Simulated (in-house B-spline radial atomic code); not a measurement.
# Tc¹⁰⁺: excited configurations in jj coupling

How much energy does it take to promote electrons of Tc¹⁰⁺ to other shells? Each configuration is solved by itself and compared with the reference.

The numbers are computed with in-house B-spline radial atomic code version 1 (Dirac-Hartree-Fock, average of configuration, Fermi nucleus, basis-set limit), except any that are marked as measured or tabulated.

## 1. The system

- element: technetium (Z = 43)
- charge: +10
- electrons: 33
- configuration: 1s2 2s2 2p6 3s2 3p6 3d10 4s2 4p-2 4p+1
- Hamiltonian: Dirac-Coulomb
- nucleus: Fermi, rms radius 4.411 fm

In configurations, a minus sign after the shell means j = l − 1/2 and a plus sign j = l + 1/2; the count of electrons follows.

Settings, as recorded:

```ini
Z = 43
electrons = 33.0
configuration = 1s2 2s2 2p6 3s2 3p6 3d10 4s2 4p-2 4p+1
hamiltonian = dirac
method = hf
spin_polarised = False
nucleus = fermi
rms_radius = 4.411169945885085
mass_number = 97
atomic_mass = 96.90636072
speed_of_light = 137.035999084
```

From the earlier run of the reference: total energy -4254.219544 hartree. Levels, eight at most:

```
orbital  occupation  energy (eV)  <r> (bohr)
  3s1/2           2      -755.86      0.4109
  3p1/2           2      -658.42      0.4048
  3p3/2           4      -636.40      0.4158
  3d3/2           4      -465.42      0.3923
  3d5/2           6      -461.10      0.3954
  4s1/2           2      -247.69      0.9770
  4p1/2           2      -216.35       1.024
  4p3/2           1      -213.55       1.040
```

## 2. Configuration 1s2 2s2 2p6 3s2 3p-1 3p+4 3d10 4s2 4p+3 8d-1

The settings differ from step 1 so:

```diff
@@ -2,3 +2,3 @@
 electrons = 33.0
-configuration = 1s2 2s2 2p6 3s2 3p6 3d10 4s2 4p-2 4p+1
+configuration = 1s2 2s2 2p6 3s2 3p-1 3p+4 3d10 4s2 4p+3 8d-1
 hamiltonian = dirac
```

The program writes no log. Results of the run, from its result record (rounded, main fields):

```text
status: converged
iterations: 9
energy [hartree]: {"total": -4231.12147892, "kinetic": 4396.05546593, "nuclear": -9957.463546, "coulomb": 1446.58818246, "exact_exchange": -116.301581312}
breit [hartree]: {"gaunt": 2.87565, "retardation": -0.2852052, "frequency_dependence": -0.01934221}
qed [hartree]: {"self_energy": 1.968294, "uehling": -0.2288305, "wichmann_kroll": 0.00359985}
recoil [hartree]: 0.01693947
total_with_corrections [hartree]: -4226.79037386
orbitals [hartree, bohr; first row names the columns]:
  - ["name", "occ", "eps", "<r>"]
  - ["1s1/2", 2.0, -787.39969, 0.034267]
  - ["2s1/2", 2.0, -122.74202, 0.14876]
  - ["2p1/2", 2.0, -113.44877, 0.12725]
  - ["2p3/2", 4.0, -109.20298, 0.13162]
  - ["3s1/2", 2.0, -29.195345, 0.40796]
  - ["3p1/2", 1.0, -25.806387, 0.40167]
  - ["3p3/2", 4.0, -24.959929, 0.41122]
  - ["3d3/2", 4.0, -18.560644, 0.38559]
  - ["3d5/2", 6.0, -18.57896, 0.38875]
  - ["4s1/2", 2.0, -9.9816172, 0.94944]
  - ["4p3/2", 3.0, -8.658123, 1.0043]
  - ["8d3/2", 1.0, -1.1512804, 6.9172]
sum_r [bohr^k]: {"-1": 231.5704, "1": 19.71334, "2": 62.30879}
energy_minus_base [hartree]: 23.0980654
energy_minus_base_with_corrections [hartree]: 23.0653646
```

It took 1.1 s on 1 thread, shared host.

energy_minus_base is the energy less that of the reference run.

Radial density 4πr²n(r) and radial functions P(r) = rR(r):

```
r (bohr)      4πr²n    3p3/2    4p3/2    8d3/2
 0.00372      8.714   0.0126   0.0057   0.0000
 0.00591      17.39   0.0300   0.0137   0.0001
 0.00938      31.06   0.0694   0.0316   0.0002
  0.0149      46.83   0.1537   0.0700   0.0007
  0.0236      54.89   0.3156   0.1435   0.0025
  0.0375      48.97   0.5807   0.2630   0.0079
  0.0596      48.39   0.8781   0.3936   0.0232
  0.0945      65.68   0.9085   0.3915   0.0580
   0.150      55.81   0.2185   0.0471   0.1140
   0.238      43.27  -1.0752  -0.5232   0.1481
   0.378      46.84  -1.7090  -0.5155   0.0595
   0.600      16.39  -0.9969   0.4969  -0.1555
   0.953      7.848  -0.2004   1.1740  -0.1452
    1.51      1.532  -0.0106   0.5774   0.2409
    2.40    0.03429  -0.0002   0.0599  -0.1443
    3.81   0.008502   0.0000   0.0007   0.0922
    6.05    0.01283   0.0000   0.0000  -0.1133
    9.61    0.09403   0.0000   0.0000  -0.3066
    15.3  1.221e-05   0.0000   0.0000  -0.0035
    24.2  1.799e-10   0.0000   0.0000   0.0000
```

Clear maxima of the radial density (full grid of the record): 0.024, 0.12, 0.30, 3.0, 4.8, 7.6 bohr.

X-ray form factor of the spherical density:

```csv
sinθ/λ (1/Å),f (electrons)
0,33.000
0.1,31.366
0.2,29.646
0.3,27.266
0.4,24.645
0.6,19.904
0.8,16.235
1,13.270
1.4,8.940
1.8,6.623
2.5,4.911
4,2.675
6,1.413
```

## 3. 1s2 2s2 2p6 3s2 3p6 3d-3 3d+6 4s2 4p-2 4p+1 8f+1

The settings differ from step 2 so:

```diff
@@ -2,3 +2,3 @@
 electrons = 33.0
-configuration = 1s2 2s2 2p6 3s2 3p-1 3p+4 3d10 4s2 4p+3 8d-1
+configuration = 1s2 2s2 2p6 3s2 3p6 3d-3 3d+6 4s2 4p-2 4p+1 8f+1
 hamiltonian = dirac
```

From the record:

```text
status: converged
iterations: 9
energy [hartree]: {"total": -4238.34926913, "kinetic": 4405.69724116, "nuclear": -9973.80728078, "coulomb": 1446.76504021, "exact_exchange": -117.004269725}
breit [hartree]: {"gaunt": 2.905857, "retardation": -0.2884793, "frequency_dependence": -0.0190218}
qed [hartree]: {"self_energy": 1.967753, "uehling": -0.2288669, "wichmann_kroll": 0.003600577}
recoil [hartree]: 0.01696508
total_with_corrections [hartree]: -4233.99146124
orbitals [hartree, bohr; first row names the columns]:
  - ["name", "occ", "eps", "<r>"]
  - ["1s1/2", 2.0, -787.12348, 0.034272]
  - ["2s1/2", 2.0, -122.77576, 0.1488]
  - ["2p1/2", 2.0, -113.5234, 0.12698]
  - ["2p3/2", 4.0, -109.19375, 0.13171]
  - ["3s1/2", 2.0, -29.336801, 0.40747]
  - ["3p1/2", 2.0, -25.650174, 0.40096]
  - ["3p3/2", 4.0, -24.962187, 0.4112]
  - ["3d3/2", 3.0, -18.74445, 0.38502]
  - ["3d5/2", 6.0, -18.607156, 0.38787]
  - ["4s1/2", 2.0, -9.9873419, 0.94911]
  - ["4p1/2", 2.0, -8.7965317, 0.9894]
  - ["4p3/2", 1.0, -8.6906407, 1.004]
  - ["8f7/2", 1.0, -1.0108379, 7.6017]
sum_r [bohr^k]: {"-1": 231.9504, "1": 20.37364, "2": 73.91247}
energy_minus_base [hartree]: 15.8702751
energy_minus_base_with_corrections [hartree]: 15.8642773
```

It took 1.2 s on 1 thread, shared host.

## 4. 1s2 2s2 2p6 3s2 3p-2 3p+3 3d10 4s2 4p+3 8p+1

The settings differ from step 3 so:

```diff
@@ -2,3 +2,3 @@
 electrons = 33.0
-configuration = 1s2 2s2 2p6 3s2 3p6 3d-3 3d+6 4s2 4p-2 4p+1 8f+1
+configuration = 1s2 2s2 2p6 3s2 3p-2 3p+3 3d10 4s2 4p+3 8p+1
 hamiltonian = dirac
```

From the record:

```text
status: converged
iterations: 13
energy [hartree]: {"total": -4232.00609071, "kinetic": 4398.55282314, "nuclear": -9961.94043318, "coulomb": 1447.70458978, "exact_exchange": -116.323070458}
breit [hartree]: {"gaunt": 2.887316, "retardation": -0.2852166, "frequency_dependence": -0.01863796}
qed [hartree]: {"self_energy": 1.966808, "uehling": -0.2288681, "wichmann_kroll": 0.003600496}
recoil [hartree]: 0.01692734
total_with_corrections [hartree]: -4227.66416241
orbitals [hartree, bohr; first row names the columns]:
  - ["name", "occ", "eps", "<r>"]
  - ["1s1/2", 2.0, -787.31313, 0.034268]
  - ["2s1/2", 2.0, -122.69217, 0.14877]
  - ["2p1/2", 2.0, -113.50498, 0.12705]
  - ["2p3/2", 4.0, -109.0984, 0.13183]
  - ["3s1/2", 2.0, -29.16826, 0.40801]
  - ["3p1/2", 2.0, -25.665567, 0.40223]
  - ["3p3/2", 3.0, -23.871477, 0.39483]
  - ["3d3/2", 4.0, -18.670137, 0.38569]
  - ["3d5/2", 6.0, -18.458561, 0.38902]
  - ["4s1/2", 2.0, -9.9681227, 0.94964]
  - ["4p3/2", 3.0, -9.760281, 1.0202]
  - ["8p3/2", 1.0, -1.279303, 6.3854]
sum_r [bohr^k]: {"-1": 231.6745, "1": 19.17479, "2": 54.17408}
energy_minus_base [hartree]: 22.2134536
energy_minus_base_with_corrections [hartree]: 22.1915761
```

It took 1.5 s on 1 thread, shared host.

## 5. 1s2 2s2 2p6 3s2 3p-2 3p+3 3d10 4s2 4p-1 4p+2 6f-1

The settings differ from step 4 so:

```diff
@@ -2,3 +2,3 @@
 electrons = 33.0
-configuration = 1s2 2s2 2p6 3s2 3p-2 3p+3 3d10 4s2 4p+3 8p+1
+configuration = 1s2 2s2 2p6 3s2 3p-2 3p+3 3d10 4s2 4p-1 4p+2 6f-1
 hamiltonian = dirac
```

From the record:

```text
status: converged
iterations: 9
energy [hartree]: {"total": -4232.72076004, "kinetic": 4399.58962285, "nuclear": -9968.2451075, "coulomb": 1451.74562094, "exact_exchange": -115.810896338}
breit [hartree]: {"gaunt": 2.889487, "retardation": -0.2851611, "frequency_dependence": -0.01848606}
qed [hartree]: {"self_energy": 1.966453, "uehling": -0.2288744, "wichmann_kroll": 0.003600606}
recoil [hartree]: 0.016925
total_with_corrections [hartree]: -4228.37681681
orbitals [hartree, bohr; first row names the columns]:
  - ["name", "occ", "eps", "<r>"]
  - ["1s1/2", 2.0, -787.16835, 0.034268]
  - ["2s1/2", 2.0, -122.54789, 0.14877]
  - ["2p1/2", 2.0, -113.38078, 0.12703]
  - ["2p3/2", 4.0, -108.94507, 0.13182]
  - ["3s1/2", 2.0, -29.020677, 0.40807]
  - ["3p1/2", 2.0, -25.551567, 0.40195]
  - ["3p3/2", 3.0, -24.807317, 0.40987]
  - ["3d3/2", 4.0, -18.534345, 0.38591]
  - ["3d5/2", 6.0, -18.306058, 0.38903]
  - ["4s1/2", 2.0, -9.8404663, 0.95071]
  - ["4p1/2", 1.0, -8.7149933, 0.98835]
  - ["4p3/2", 2.0, -8.5193614, 1.0091]
  - ["6f5/2", 1.0, -1.8368948, 3.9259]
sum_r [bohr^k]: {"-1": 231.8211, "1": 16.70881, "2": 26.29068}
energy_minus_base [hartree]: 21.4987842
energy_minus_base_with_corrections [hartree]: 21.4789217
```

It took 1.2 s on 1 thread, shared host.

## 6. Configuration 1s2 2s2 2p6 3s2 3p-2 3p+3 3d10 4s2 4p+3 4d-1

The settings differ from step 5 so:

```diff
@@ -2,3 +2,3 @@
 electrons = 33.0
-configuration = 1s2 2s2 2p6 3s2 3p-2 3p+3 3d10 4s2 4p-1 4p+2 6f-1
+configuration = 1s2 2s2 2p6 3s2 3p-2 3p+3 3d10 4s2 4p+3 4d-1
 hamiltonian = dirac
```

From the record:

```text
status: converged
iterations: 13
energy [hartree]: {"total": -4236.87123617, "kinetic": 4403.40074093, "nuclear": -9994.76905369, "coulomb": 1471.07988228, "exact_exchange": -116.582805694}
breit [hartree]: {"gaunt": 2.888365, "retardation": -0.2853399, "frequency_dependence": -0.01860776}
qed [hartree]: {"self_energy": 1.966391, "uehling": -0.2288338, "wichmann_kroll": 0.003599957}
recoil [hartree]: 0.01693589
total_with_corrections [hartree]: -4232.52872586
orbitals [hartree, bohr; first row names the columns]:
  - ["name", "occ", "eps", "<r>"]
  - ["1s1/2", 2.0, -786.53943, 0.034267]
  - ["2s1/2", 2.0, -121.91326, 0.14879]
  - ["2p1/2", 2.0, -112.73459, 0.12707]
  - ["2p3/2", 4.0, -108.31483, 0.13184]
  - ["3s1/2", 2.0, -28.436486, 0.4084]
  - ["3p1/2", 2.0, -24.937881, 0.40272]
  - ["3p3/2", 3.0, -23.191305, 0.39615]
  - ["3d3/2", 4.0, -17.952566, 0.38626]
  - ["3d5/2", 6.0, -17.719948, 0.38984]
  - ["4s1/2", 2.0, -9.3784513, 0.95985]
  - ["4p3/2", 3.0, -9.1241611, 1.0336]
  - ["4d3/2", 1.0, -6.1582958, 1.1263]
sum_r [bohr^k]: {"-1": 232.4379, "1": 13.98905, "2": 10.33367}
energy_minus_base [hartree]: 17.3483081
energy_minus_base_with_corrections [hartree]: 17.3270126
```

Run time: 1.4 s. Hardware: 1 thread, shared host.

## 7. Run with 1s2 2s2 2p6 3s2 3p-1 3p+4 3d10 4s2 4p+3 6p-1

The settings differ from step 6 so:

```diff
@@ -2,3 +2,3 @@
 electrons = 33.0
-configuration = 1s2 2s2 2p6 3s2 3p-2 3p+3 3d10 4s2 4p+3 4d-1
+configuration = 1s2 2s2 2p6 3s2 3p-1 3p+4 3d10 4s2 4p+3 6p-1
 hamiltonian = dirac
```

From the record:

```text
status: converged
iterations: 12
energy [hartree]: {"total": -4232.54900228, "kinetic": 4397.54106602, "nuclear": -9966.71418186, "coulomb": 1452.94500443, "exact_exchange": -116.320890869}
breit [hartree]: {"gaunt": 2.876669, "retardation": -0.2853403, "frequency_dependence": -0.01933842}
qed [hartree]: {"self_energy": 1.968257, "uehling": -0.2288279, "wichmann_kroll": 0.003599815}
recoil [hartree]: 0.01694391
total_with_corrections [hartree]: -4228.2170394
orbitals [hartree, bohr; first row names the columns]:
  - ["name", "occ", "eps", "<r>"]
  - ["1s1/2", 2.0, -787.18677, 0.034267]
  - ["2s1/2", 2.0, -122.53797, 0.14876]
  - ["2p1/2", 2.0, -113.24537, 0.12725]
  - ["2p3/2", 4.0, -108.99769, 0.13162]
  - ["3s1/2", 2.0, -28.998005, 0.408]
  - ["3p1/2", 1.0, -25.558501, 0.40525]
  - ["3p3/2", 4.0, -24.762018, 0.41129]
  - ["3d3/2", 4.0, -18.362293, 0.3857]
  - ["3d5/2", 6.0, -18.380631, 0.38884]
  - ["4s1/2", 2.0, -9.7986051, 0.95022]
  - ["4p3/2", 3.0, -8.4754495, 1.0056]
  - ["6p1/2", 1.0, -2.6348157, 3.1401]
sum_r [bohr^k]: {"-1": 231.7855, "1": 15.94651, "2": 19.78221}
energy_minus_base [hartree]: 21.670542
energy_minus_base_with_corrections [hartree]: 21.6386991
```

Wall time 1.4 s (1 thread, shared host).

## 8. Configuration 1s2 2s2 2p6 3s2 3p6 3d10 4s2 4p-1 4p+2

The settings differ from step 7 so:

```diff
@@ -2,3 +2,3 @@
 electrons = 33.0
-configuration = 1s2 2s2 2p6 3s2 3p-1 3p+4 3d10 4s2 4p+3 6p-1
+configuration = 1s2 2s2 2p6 3s2 3p6 3d10 4s2 4p-1 4p+2
 hamiltonian = dirac
```

From the record:

```text
status: converged
iterations: 9
energy [hartree]: {"total": -4254.1079809, "kinetic": 4420.99565275, "nuclear": -10055.6421848, "coulomb": 1500.38255598, "exact_exchange": -119.844004839}
breit [hartree]: {"gaunt": 2.911804, "retardation": -0.2890468, "frequency_dependence": -0.01906777}
qed [hartree]: {"self_energy": 1.966181, "uehling": -0.228701, "wichmann_kroll": 0.003597956}
recoil [hartree]: 0.01695686
total_with_corrections [hartree]: -4249.74625714
orbitals [hartree, bohr; first row names the columns]:
  - ["name", "occ", "eps", "<r>"]
  - ["1s1/2", 2.0, -785.17048, 0.034271]
  - ["2s1/2", 2.0, -120.79523, 0.14888]
  - ["2p1/2", 2.0, -111.57148, 0.12714]
  - ["2p3/2", 4.0, -107.19683, 0.13175]
  - ["3s1/2", 2.0, -27.790698, 0.41084]
  - ["3p1/2", 2.0, -24.179378, 0.4057]
  - ["3p3/2", 4.0, -23.414767, 0.41559]
  - ["3d3/2", 4.0, -17.108577, 0.39213]
  - ["3d5/2", 6.0, -16.962942, 0.39542]
  - ["4s1/2", 2.0, -9.1079527, 0.97696]
  - ["4p1/2", 1.0, -8.0040732, 1.0219]
  - ["4p3/2", 2.0, -7.8382814, 1.0403]
sum_r [bohr^k]: {"-1": 233.8536, "1": 13.44049, "2": 9.352343}
energy_minus_base [hartree]: 0.111563386
energy_minus_base_with_corrections [hartree]: 0.109481364
```

It took 1 s on 1 thread, shared host.

## 9. Run with 1s2 2s2 2p6 3s2 3p6 3d10 4s2 4p+3

The settings differ from step 8 so:

```diff
@@ -2,3 +2,3 @@
 electrons = 33.0
-configuration = 1s2 2s2 2p6 3s2 3p6 3d10 4s2 4p-1 4p+2
+configuration = 1s2 2s2 2p6 3s2 3p6 3d10 4s2 4p+3
 hamiltonian = dirac
```

From the record:

```text
status: converged
iterations: 9
energy [hartree]: {"total": -4253.93429167, "kinetic": 4420.51809506, "nuclear": -10054.5505574, "coulomb": 1500.48169499, "exact_exchange": -120.383524281}
breit [hartree]: {"gaunt": 2.909631, "retardation": -0.2890499, "frequency_dependence": -0.01920448}
qed [hartree]: {"self_energy": 1.966468, "uehling": -0.2286938, "wichmann_kroll": 0.003597831}
recoil [hartree]: 0.01695968
total_with_corrections [hartree]: -4249.57458305
orbitals [hartree, bohr; first row names the columns]:
  - ["name", "occ", "eps", "<r>"]
  - ["1s1/2", 2.0, -785.19285, 0.034271]
  - ["2s1/2", 2.0, -120.81185, 0.14888]
  - ["2p1/2", 2.0, -111.57063, 0.12716]
  - ["2p3/2", 4.0, -107.22238, 0.13174]
  - ["3s1/2", 2.0, -27.805966, 0.4108]
  - ["3p1/2", 2.0, -24.164336, 0.40602]
  - ["3p3/2", 4.0, -23.444269, 0.41539]
  - ["3d3/2", 4.0, -17.115459, 0.39197]
  - ["3d5/2", 6.0, -16.982919, 0.39544]
  - ["4s1/2", 2.0, -9.114645, 0.97685]
  - ["4p3/2", 3.0, -7.8298794, 1.0403]
sum_r [bohr^k]: {"-1": 233.8282, "1": 13.45773, "2": 9.392989}
energy_minus_base [hartree]: 0.285252608
energy_minus_base_with_corrections [hartree]: 0.281155459
```

It took 0.96 s on 1 thread, shared host.

## 10. The excitation energies

| net move | configuration | energy above the reference (eV) | with Breit, QED, recoil (eV) | largest <r> (bohr) |
| --- | --- | --- | --- | --- |
| 4p1/2 → 4p3/2 | 1s2 2s2 2p6 3s2 3p6 3d10 4s2 4p-1 4p+2 | 3.036 | 2.979 | 1.04 |
| 2×4p1/2 → 2×4p3/2 | 1s2 2s2 2p6 3s2 3p6 3d10 4s2 4p+3 | 7.762 | 7.651 | 1.04 |
| 3d3/2 → 8f7/2 | 1s2 2s2 2p6 3s2 3p6 3d-3 3d+6 4s2 4p-2 4p+1 8f+1 | 431.85 | 431.69 | 7.60 |
| 3p3/2, 2×4p1/2 → 4d3/2, 2×4p3/2 | 1s2 2s2 2p6 3s2 3p-2 3p+3 3d10 4s2 4p+3 4d-1 | 472.07 | 471.49 | 1.13 |
| 3p3/2, 4p1/2 → 4p3/2, 6f5/2 | 1s2 2s2 2p6 3s2 3p-2 3p+3 3d10 4s2 4p-1 4p+2 6f-1 | 585.01 | 584.47 | 3.93 |
| 3p1/2, 2×4p1/2 → 2×4p3/2, 6p1/2 | 1s2 2s2 2p6 3s2 3p-1 3p+4 3d10 4s2 4p+3 6p-1 | 589.69 | 588.82 | 3.14 |
| 3p3/2, 2×4p1/2 → 2×4p3/2, 8p3/2 | 1s2 2s2 2p6 3s2 3p-2 3p+3 3d10 4s2 4p+3 8p+1 | 604.46 | 603.86 | 6.39 |
| 3p1/2, 2×4p1/2 → 2×4p3/2, 8d3/2 | 1s2 2s2 2p6 3s2 3p-1 3p+4 3d10 4s2 4p+3 8d-1 | 628.53 | 627.64 | 6.92 |

**Reading.** At the bottom stands 4p1/2 → 4p3/2 (3.036 eV), at the top 3p1/2, 2×4p1/2 → 2×4p3/2, 8d3/2 (628.53 eV). 6 of them lie more than 2 % above the ionisation threshold that Koopmans' theorem gives (213.55 eV), where such states can decay by emitting an electron. Two partly filled shells share a symmetry and can mix in the average, which may lower the energy, for: 3p3/2, 2×4p1/2 → 4d3/2, 2×4p3/2; 3p3/2, 4p1/2 → 4p3/2, 6f5/2; 3p1/2, 2×4p1/2 → 2×4p3/2, 6p1/2; 3p3/2, 2×4p1/2 → 2×4p3/2, 8p3/2. These are averages over configurations, without correlation, not spectroscopic levels.
